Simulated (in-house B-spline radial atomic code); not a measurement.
# Es⁷⁵⁺: excited configurations

How much energy does it take to promote electrons of Es⁷⁵⁺ to other shells? Each configuration is solved by itself and compared with the reference.

The numbers are computed with in-house B-spline radial atomic code version 1 (non-relativistic Hartree-Fock, average of configuration, point nucleus, basis-set limit), except any that are marked as measured or tabulated.

**1. The atom as given**

- element: einsteinium (Z = 99)
- charge: +75
- electrons: 24
- configuration: [Ar] 3d6
- Hamiltonian: non-relativistic
- nucleus: point

Outer shells as boxes (Hund's rule):

[Ar] 3d6
```
[Ar] core
3d [↑↓][↑ ][↑ ][↑ ][↑ ]
```

The boxes draw the filling by Hund's rule, which heavy ions in jj coupling don't follow; these runs average over all states of the configuration.

The run's settings:

```ini
Z = 99
electrons = 24.0
configuration = [Ar] 3d6
hamiltonian = nr
method = hf
spin_polarised = False
```

From the earlier run of the reference: total energy -24487.860677 hartree. Levels, eight at most:

| orbital | occupation | energy (eV) | <r> (bohr) |
| --- | --- | --- | --- |
| 1s | 2 | -123452.2 | 0.01526 |
| 2s | 2 | -26460.1 | 0.06332 |
| 2p | 6 | -25851.7 | 0.05337 |
| 3s | 2 | -10468.6 | 0.1510 |
| 3p | 6 | -10188.9 | 0.1425 |
| 3d | 6 | -9743.87 | 0.1223 |

**2. Configuration [Ar] 3d4 5d1 5f1**

The run's settings:

```ini
Z = 99
electrons = 24.0
configuration = [Ar] 3d4 5d1 5f1
hamiltonian = nr
method = hf
spin_polarised = False
```

From the run's result record (rounded, not every field):

```text
status: converged
iterations: 7
energy [hartree]: {"total": -24008.1691993, "kinetic": 24008.169159, "nuclear": -50417.9628293, "coulomb": 2645.32470828, "exact_exchange": -243.700237213}
orbitals [hartree, bohr; first row names the columns]:
  - ["name", "occ", "eps", "<r>"]
  - ["1s", 2.0, -4548.6192, 0.015264]
  - ["2s", 2.0, -983.13594, 0.063228]
  - ["2p", 6.0, -961.07302, 0.053284]
  - ["3s", 2.0, -391.28434, 0.15003]
  - ["3p", 6.0, -381.25993, 0.14146]
  - ["3d", 4.0, -366.31887, 0.12121]
  - ["5d", 1.0, -122.22549, 0.42837]
  - ["5f", 1.0, -118.96711, 0.40038]
sum_r [bohr^k]: {"-1": 509.2724, "1": 2.939119, "2": 0.6774761}
energy_minus_base [hartree]: 479.691477
```

Wall time 0.1 s (1 thread, shared host).

energy_minus_base is the energy less that of the reference run.

Radial density 4πr²n(r) and radial functions P(r) = rR(r):

| r (bohr) | 4πr²n | 3d | 5d | 5f |
| --- | --- | --- | --- | --- |
| 0.00111 | 8.690 | 0.0001 | 0.0000 | 0.0000 |
| 0.00163 | 16.91 | 0.0003 | 0.0001 | 0.0000 |
| 0.00238 | 31.08 | 0.0008 | 0.0004 | 0.0000 |
| 0.00347 | 53.29 | 0.0024 | 0.0013 | 0.0000 |
| 0.00507 | 83.13 | 0.0071 | 0.0038 | 0.0001 |
| 0.00741 | 113.0 | 0.0207 | 0.0110 | 0.0002 |
| 0.0108 | 128.0 | 0.0574 | 0.0304 | 0.0010 |
| 0.0158 | 122.0 | 0.1530 | 0.0808 | 0.0041 |
| 0.0231 | 121.0 | 0.3794 | 0.1980 | 0.0159 |
| 0.0338 | 153.7 | 0.8503 | 0.4320 | 0.0566 |
| 0.0494 | 165.1 | 1.6425 | 0.7812 | 0.1795 |
| 0.0722 | 113.1 | 2.5782 | 1.0227 | 0.4820 |
| 0.105 | 103.9 | 3.0125 | 0.6086 | 0.9956 |
| 0.154 | 89.71 | 2.3103 | -0.6915 | 1.3446 |
| 0.225 | 21.52 | 0.9663 | -1.1963 | 0.5132 |
| 0.329 | 3.078 | 0.1664 | 0.7404 | -1.3760 |
| 0.481 | 6.331 | 0.0084 | 1.8551 | -1.6995 |
| 0.702 | 0.5987 | 0.0003 | 0.6057 | -0.4815 |
| 1.03 | 0.001476 | 0.0000 | 0.0303 | -0.0237 |
| 1.50 | 2.898e-08 | 0.0000 | 0.0001 | -0.0001 |

Clear maxima of the radial density (full grid of the record): 0.011, 0.041, 0.13, 0.40 bohr.

X-ray form factor of the spherical density:

```csv
sinθ/λ (1/Å),f (electrons)
0,24.000
0.1,23.950
0.2,23.803
0.3,23.565
0.4,23.246
0.6,22.418
0.8,21.430
1,20.386
1.4,18.363
1.8,16.465
2.5,13.137
4,7.664
6,4.989
```

**3. The excitation energies**

| net move | configuration | energy above the reference (eV) | largest <r> (bohr) |
| --- | --- | --- | --- |
| 2×3d → 5d, 5f | [Ar] 3d4 5d1 5f1 | 13053.1 | 0.428 |

**Reading.** The promotion costs 13053.1 eV. Koopmans' estimate of the ionisation threshold is 9743.87 eV; 1 configuration exceeds it by over 2 % and could autoionise. Two partly filled shells share a symmetry and can mix in the average, which may lower the energy, for: 2×3d → 5d, 5f. These are averages over configurations, without correlation, not spectroscopic levels.
